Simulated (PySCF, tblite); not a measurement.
# C₄H₈F₃PSe: geometry, infrared bands and NMR shifts

Wanted: the infrared bands and NMR shifts of C₄H₈F₃PSe (`CC[P@](C)(=[Se])C(F)(F)F`), by calculation.

Computed with tblite 0.8.0 and PySCF 2.14.0, with density-fitted response routines of our own, on a single molecule in the gas phase. Atoms are numbered from 0 throughout.

## Step 1: The starting structure

17 atoms, charge 0, multiplicity 1; geometry from: force field or distance geometry start.

Bonds of the start (Å): C0–C1 1.50, C1–P2 1.78, P2–C3 1.81, P2–Se4 2.15, P2–C5 1.79, C5–F6 1.38, C5–F7 1.38, C5–F8 1.39, C0–H9 1.11, C0–H10 1.10, C0–H11 1.11, C1–H12 1.10, C1–H13 1.12, C3–H14 1.13, C3–H15 1.11, C3–H16 1.11.

## Step 2: Geometry optimisation with GFN2-xTB

What the job is given:

```
{"job": {"kind": "relax", "xc": "GFN2-xTB", "basis": "xTB"}, "charge": 0, "multiplicity": 1}
C      1.970000     0.821100     0.066300
C      1.175200    -0.327900    -0.491200
P     -0.590500    -0.148300    -0.414200
C     -1.311800    -1.751800     0.032200
Se    -1.119000     0.583300    -2.367000
C     -1.196800     1.109300     0.713800
F     -0.568900     2.332200     0.580600
F     -2.526300     1.343200     0.423100
F     -1.112400     0.727900     2.045700
H      2.940500     0.401000     0.403600
H      1.477700     1.340000     0.904500
H      2.217900     1.512300    -0.771500
H      1.461400    -0.428300    -1.549200
H      1.522900    -1.273200     0.003600
H     -1.047000    -1.957200     1.108800
H     -2.417400    -1.755300    -0.055000
H     -0.882500    -2.516200    -0.644100
```

Launch:

```bash
> OMP_NUM_THREADS=1 python probes_run.py task.json out
```

One launch serves the whole session: the jobs run in the order shown.

Log:

```text
step      E/eV     max force
  0    -885.34882    4.066
  1    -885.79492    1.694
  2    -885.88033    0.879
  3    -885.92646    0.908
  4    -885.98704    0.495
  5    -886.00427    0.337
  6    -886.02290    0.312
  7    -886.03798    0.345
  8    -886.05536    0.379
  9    -886.07293    0.395
 10    -886.09185    0.417
 11    -886.10968    0.402
 12    -886.12551    0.250
 13    -886.13743    0.260
 14    -886.14691    0.265
 15    -886.15691    0.315
 16    -886.16650    0.262
 17    -886.17345    0.186
 18    -886.17798    0.148
 19    -886.18164    0.137
 20    -886.18561    0.170
 21    -886.18995    0.147
 22    -886.19401    0.150
 23    -886.19784    0.173
 24    -886.20249    0.172
 25    -886.20868    0.205
 26    -886.21577    0.185
 27    -886.22246    0.164
 28    -886.22836    0.168
 29    -886.23408    0.203
 30    -886.24030    0.227
 31    -886.24660    0.186
 32    -886.25197    0.169
 33    -886.25641    0.144
 34    -886.25906    0.243
 35    -886.26291    0.202
 36    -886.26523    0.103
 37    -886.26756    0.087
 38    -886.26840    0.097
 39    -886.26980    0.086
 40    -886.27072    0.105
 41    -886.27210    0.136
 42    -886.27369    0.125
 43    -886.27544    0.110
 44    -886.27671    0.075
 45    -886.27753    0.067
 46    -886.27819    0.064
 47    -886.27890    0.075
 48    -886.27956    0.073
 49    -886.28013    0.047
 50    -886.28067    0.059
 51    -886.28131    0.058
 52    -886.28204    0.082
 53    -886.28278    0.073
 54    -886.28348    0.079
 55    -886.28435    0.076
 56    -886.28571    0.130
 57    -886.28786    0.197
 58    -886.29050    0.202
 59    -886.29315    0.153
 60    -886.29598    0.163
 61    -886.29887    0.153
 62    -886.30160    0.216
 63    -886.30471    0.195
 64    -886.30758    0.128
 65    -886.31039    0.115
 66    -886.31203    0.134
 67    -886.31433    0.140
 68    -886.31601    0.137
 69    -886.31764    0.113
 70    -886.31873    0.100
 71    -886.31977    0.095
 72    -886.32092    0.152
 73    -886.32276    0.149
 74    -886.32502    0.130
 75    -886.32610    0.144
 76    -886.32626    0.169
 77    -886.32792    0.061
 78    -886.32841    0.057
 79    -886.32937    0.061
 80    -886.32981    0.051
 81    -886.33019    0.049
 82    -886.33049    0.045
 83    -886.33076    0.047
 84    -886.33104    0.038
 85    -886.33118    0.030
 86    -886.33128    0.025
 87    -886.33136    0.023
 88    -886.33146    0.026
 89    -886.33157    0.030
 90    -886.33172    0.030
 91    -886.33189    0.031
 92    -886.33206    0.027
 93    -886.33221    0.027
 94    -886.33233    0.026
 95    -886.33241    0.021
 96    -886.33248    0.018
 97    -886.33255    0.021
 98    -886.33262    0.022
 99    -886.33269    0.022
100    -886.33277    0.022
101    -886.33288    0.023
102    -886.33302    0.029
103    -886.33316    0.030
104    -886.33327    0.022
105    -886.33336    0.023
106    -886.33344    0.023
107    -886.33353    0.023
108    -886.33360    0.017
109    -886.33365    0.014
110    -886.33368    0.013
111    -886.33371    0.013
112    -886.33374    0.010
```

Relaxation path: (not every step is listed)

| step | energy from step 0 (eV) | largest force (eV/Å) |
| --- | --- | --- |
| 0 | 0.0000 | 4.0658 |
| 1 | -0.4461 | 1.6944 |
| 2 | -0.5315 | 0.8793 |
| 3 | -0.5776 | 0.9084 |
| 4 | -0.6382 | 0.4955 |
| 5 | -0.6554 | 0.3369 |
| 6 | -0.6741 | 0.3123 |
| 7 | -0.6892 | 0.3447 |
| 8 | -0.7065 | 0.3793 |
| 17 | -0.8246 | 0.1860 |
| 26 | -0.8669 | 0.1846 |
| 35 | -0.9141 | 0.2023 |
| 44 | -0.9279 | 0.0752 |
| 53 | -0.9340 | 0.0729 |
| 62 | -0.9528 | 0.2161 |
| 71 | -0.9709 | 0.0953 |
| 80 | -0.9810 | 0.0510 |
| 89 | -0.9828 | 0.0300 |
| 98 | -0.9838 | 0.0225 |
| 107 | -0.9847 | 0.0231 |
| 108 | -0.9848 | 0.0166 |
| 109 | -0.9848 | 0.0144 |
| 110 | -0.9849 | 0.0135 |
| 111 | -0.9849 | 0.0127 |
| 112 | -0.9849 | 0.0102 |

Distances of close pairs at the start and the end, largest changes first:

| bond | before (Å) | after (Å) | change (Å) |
| --- | --- | --- | --- |
| P2–C5 | 1.795 | 1.900 | +0.105 |
| P2–Se4 | 2.151 | 2.074 | -0.077 |
| C1–P2 | 1.776 | 1.848 | +0.071 |
| C5–F6 | 1.381 | 1.330 | -0.051 |
| C5–F7 | 1.381 | 1.335 | -0.045 |
| C5–F8 | 1.388 | 1.345 | -0.043 |
| C3–H14 | 1.128 | 1.089 | -0.038 |
| C1–H13 | 1.122 | 1.093 | -0.029 |

The end geometry stands in the next job.

## Step 3: Harmonic vibrations with GFN2-xTB

What the job is given:

```
{"job": {"kind": "ir", "xc": "GFN2-xTB", "basis": "xTB"}, "charge": 0, "multiplicity": 1}
C      2.056125     0.901046    -0.274628
C      1.224676    -0.357558    -0.065026
P     -0.531241    -0.074846    -0.566691
C     -1.417124    -1.643909    -0.234413
Se    -0.895669     0.857578    -2.383278
C     -1.184632     0.918848     0.914698
F     -0.753757     2.177480     0.927730
F     -2.519604     0.938883     0.888525
F     -0.826603     0.366497     2.087093
H      3.106700     0.694513    -0.083490
H      1.734740     1.699945     0.390622
H      1.951832     1.250997    -1.301079
H      1.586216    -1.164218    -0.711340
H      1.256619    -0.696885     0.973604
H     -1.279241    -1.976568     0.793569
H     -2.476525    -1.483561    -0.439580
H     -1.039508    -2.396212    -0.926226
```

Log:

```text
mode    cm-1     km/mol
  1      30.8      0.70
  2      65.9      0.22
  3      87.2      4.00
  4     128.4      4.45
  5     145.4      0.14
  6     147.4      0.25
  7     168.5      1.00
  8     177.8      0.79
  9     217.7      2.71
 10     240.0      5.47
 11     252.5      5.63
 12     340.8     12.78
 13     357.8     31.24
 14     465.7      4.77
 15     467.4      3.34
 16     499.1     54.55
 17     659.3     14.35
 18     680.6     40.29
 19     745.6     69.64
 20     751.1     43.31
 21     843.7     82.96
 22     852.5    135.25
 23     972.4     58.08
 24    1004.4      9.43
 25    1040.6    141.38
 26    1066.5     40.03
 27    1079.0    164.69
 28    1103.6    159.33
 29    1203.8      3.83
 30    1235.8      4.13
 31    1305.5     14.64
 32    1399.1      7.59
 33    1405.8      8.47
 34    1416.6      3.12
 35    1423.2      6.61
 36    1482.5      9.73
 37    1486.8      6.25
 38    2931.2      9.55
 39    2947.8      6.74
 40    2987.5      4.04
 41    2996.2      1.10
 42    3004.5      5.69
 43    3021.4     11.19
 44    3036.8     19.47
 45    3041.5      9.70
```

The strongest bands and the atoms that carry them (share of the mass-weighted mode):

| cm⁻¹ | km/mol | atoms |
| --- | --- | --- |
| 499 | 54.5 | P2 47 %, Se4 16 % |
| 746 | 69.6 | C3 43 %, P2 41 % |
| 844 | 83.0 | H16 41 %, H15 17 %, C3 17 %, H14 12 % |
| 852 | 135.2 | H14 34 %, H15 28 %, C3 16 %, P2 10 % |
| 972 | 58.1 | H13 36 %, H12 20 %, H11 13 %, H10 12 % |
| 1041 | 141.4 | C5 67 %, F8 23 % |
| 1079 | 164.7 | C5 65 %, F7 24 % |
| 1104 | 159.3 | C5 68 %, F6 26 % |

## Step 4: Shielding tensors: PBE0/pcSseg-1

The job, as its differences from that of step 3:

```diff
@@ -1,2 +1,2 @@
-{"job": {"kind": "ir", "xc": "GFN2-xTB", "basis": "xTB"}, "charge": 0, "multiplicity": 1}
+{"job": {"kind": "nmr", "xc": "PBE0", "basis": "pcSseg-1"}, "charge": 0, "multiplicity": 1}
 C      2.056125     0.901046    -0.274628
```

Level: GIAO PBE0/pcSseg-1 NMR shielding, non-relativistic, gas phase.

Log:

```text
coarse grid: 70144 points
cycle   1  E = -3198.3419468133  dE =  2.816e-01  |g| = 1.121e+00  |ddm| = 3.839e+00
cycle   2  E = -3198.0832979061  dE =  2.586e-01  |g| = 1.554e+00  |ddm| = 2.134e+00
cycle   3  E = -3198.5101106758  dE = -4.268e-01  |g| = 2.713e-01  |ddm| = 1.631e+00
cycle   4  E = -3198.5214385815  dE = -1.133e-02  |g| = 9.969e-02  |ddm| = 4.255e-01
cycle   5  E = -3198.5236270984  dE = -2.189e-03  |g| = 2.640e-02  |ddm| = 1.817e-01
cycle   6  E = -3198.5238321435  dE = -2.050e-04  |g| = 4.421e-03  |ddm| = 4.756e-02
cycle   7  E = -3198.5238364462  dE = -4.303e-06  |g| = 1.402e-03  |ddm| = 5.128e-03
final grid: 147624 points
cycle   8  E = -3198.5237941969  dE =  1.166e-07  |g| = 1.750e-03  |ddm| = 3.947e-03
cycle   9  E = -3198.5237937185  dE =  4.784e-07  |g| = 2.351e-03  |ddm| = 3.910e-03
cycle  10  E = -3198.5237948535  dE = -1.135e-06  |g| = 2.602e-04  |ddm| = 2.386e-03
cycle  11  E = -3198.5237948675  dE = -1.399e-08  |g| = 3.648e-05  |ddm| = 3.186e-04
cycle  12  E = -3198.5237948679  dE = -3.620e-10  |g| = 1.096e-05  |ddm| = 7.100e-05
converged SCF energy = -3198.5237948679

GIAO shielding tensors (ppm)
atom      isotropic    diamagn.    paramagn.     s11        s22        s33       span
  0 C      177.851     246.547     -68.696    171.771    175.058    186.724     14.953
  1 C      156.582     256.102     -99.520    142.227    151.486    176.033     33.806
  2 P      265.958     965.282    -699.324    165.058    210.495    422.322    257.264
  3 C      163.879     254.397     -90.518    147.281    152.119    192.239     44.958
  4 Se    2280.692    3000.049    -719.356   2189.621   2250.326   2402.130    212.509
  5 C       52.857     251.364    -198.508     50.057     53.270     55.244      5.186
  6 F      257.474     473.941    -216.467    179.241    264.081    329.100    149.859
  7 F      259.971     472.308    -212.337    183.188    263.237    333.488    150.300
  8 F      263.143     476.459    -213.317    182.239    268.307    338.883    156.644
  9 H       30.442      27.882       2.559     25.109     26.949     39.266     14.157
 10 H       30.649      30.049       0.600     24.912     30.564     36.473     11.561
 11 H       29.633      29.394       0.239     23.228     31.632     34.039     10.811
 12 H       30.200      31.914      -1.714     25.265     28.944     36.390     11.124
 13 H       29.359      32.936      -3.577     25.153     28.382     34.543      9.390
 14 H       29.790      31.026      -1.237     24.835     27.719     36.815     11.980
 15 H       29.530      29.071       0.459     25.727     27.492     35.372      9.645
 16 H       30.072      29.817       0.255     26.362     27.606     36.247      9.885
```

Wall time 1.7 min (1 thread of Arm Neoverse N1, shared host); peak memory 0.99 GiB.

Shifts follow as δ = σ(reference) − σ, with reference shieldings (ppm) from runs at the same level and on the same kind of geometry: ¹H TMS 31.72, ¹³C TMS 186.9, ¹⁹F CFCl3 170.9, ³¹P H3PO4 318.4, ⁷⁷Se Me2Se 1758. The references are single molecules in the gas phase, so shifts against H2O, NH3, PH3, H3PO4 or CFCl3 are not on the usual liquid scales and can be off by tens of ppm. Atoms listed in one row are averaged.

| atoms | environment | σ (ppm) | δ (ppm) |
| --- | --- | --- | --- |
| C5 | CF3 carbon | 52.9 | 134.1 |
| C1 | sp3 CH2 bonded to P | 156.6 | 30.3 |
| C3 | methyl carbon bonded to P | 163.9 | 23.0 |
| C0 | methyl carbon | 177.9 | 9.1 |
| H13 | hydrogen on an sp3 CH2 bonded to P | 29.36 | 2.36 |
| H14, H15, H16 | hydrogen on a methyl carbon bonded to P | 29.80 | 1.92 |
| H12 | hydrogen on an sp3 CH2 bonded to P | 30.20 | 1.52 |
| H9, H10, H11 | hydrogen on a methyl carbon | 30.24 | 1.48 |
| P2 | phosphorus bonded to 3 C, Se | 266.0 | 52.4 |
| Se4 | selenium bonded to P | 2281 | -522 |
| F6, F7, F8 | fluorine of a CF3 group | 260.2 | -89.3 |

Charges from the same density, by scheme (e):

| atoms | Mulliken | IAO | Hirshfeld | ESP fit |
| --- | --- | --- | --- | --- |
| C0 | -0.26 | -0.42 | -0.12 | -0.44 |
| C1 | -0.42 | -0.47 | -0.10 | 0.00 |
| P2 | 0.29 | 0.96 | 0.30 | -0.08 |
| C3 | -0.41 | -0.65 | -0.16 | -0.79 |
| Se4 | -0.34 | -0.51 | -0.27 | -0.19 |
| C5 | 0.68 | 0.60 | 0.21 | 0.38 |
| F6, F7, F8 | -0.26 | -0.27 | -0.08 | -0.12 |

Mayer bond orders: C0–C1 1.04, C1–P2 0.90, P2–C3 0.96, P2–Se4 1.63, P2–C5 0.76, C5–F6 1.01, C5–F7 1.00, C5–F8 0.95.

Orbitals, density, ELF and potential are computed afterwards from the orbital file.

Frontier orbitals at PBE0/pcSseg-1, with the share of their density that lies nearest to each atom:

| orbital | energy (eV) | lies on |
| --- | --- | --- |
| HOMO | -6.52 | Se4 80 %; P2 6 % |
| LUMO | 0.36 | Se4 43 %; P2 28 %; H13, H14 about 6 % each |

ELF in a plane through or near 8 of the atoms.

Ten even steps from '0' (0.00) to '9' (1.00):
```
0000000000000000000000000000
0000000000000000000000000000
0000000000000000000000000000
0000000000014563002100000000
0000000000158884047630000000
0000000000178465278851000000
0000003993036672285862000000
0000006999200252357751000000
0000003999500489820000000000
0000234523535532431256410000
0001688653868721686799840000
0001899856736875862599840000
0000355312798311475654200000
0000000003999300599951000000
0000000004999300799970000000
0000000000686000399940000000
0000000000000000001000000000
0000000000000000000000000000
0000000000000000000000000000
0000000000000000000000000000
```
The map spans 11.4 Å across and 10.1 Å up, centred on the molecule. Atoms in the plane (x, y in Å): C0 (-2.3, -0.1), C3 (2.0, -1.0), C5 (0.8, 1.6), F6 (-0.2, 2.5), F7 (2.0, 2.0), H10 (-2.3, 1.0), H12 (-1.0, -1.8), H16 (1.9, -2.0).

On the surface of density 0.002 e/bohr³ the electrostatic potential runs from -1.10 V near Se4 to 1.33 V near H16.

## Step 5: Outcome

| quantity | value |
| --- | --- |
| strongest single infrared mode (GFN2-xTB) | 1079 cm⁻¹, 165 km/mol |
| zero-point energy (GFN2-xTB) | 72.8 kcal/mol |
| ¹³C shifts against TMS (PBE0/pcSseg-1) | 134.1, 30.3, 23.0, 9.1 ppm |
| ¹H shifts against TMS (PBE0/pcSseg-1, means over atoms taken as alike) | 2.36, 1.92, 1.52, 1.48 ppm |
| ³¹P shifts against H3PO4 (PBE0/pcSseg-1) | 52.4 ppm |
| ⁷⁷Se shifts against Me2Se (PBE0/pcSseg-1) | -522 ppm |
| ¹⁹F shifts against CFCl3 (PBE0/pcSseg-1, means over atoms taken as alike) | -89.3 ppm |
| surface potential, least and greatest | -1.10 V and 1.33 V |

Relaxing lowered the energy by 0.985 eV in 112 steps; the close pair that moved most is P2–C5, from 1.795 to 1.900 Å. All 45 modes are real, so the xTB geometry is a minimum. The strongest single mode, at 1079 cm⁻¹, moves mainly C5. Unscaled tight-binding wavenumbers are off by several per cent, some by more. Its intensities can rank the bands wrongly. At PBE0/pcSseg-1: The widest tensor belongs to P2: span 257 ppm, with a paramagnetic part of -699 ppm. Spin-orbit coupling is left out, which matters for shieldings and couplings at and beside the heavy atoms.
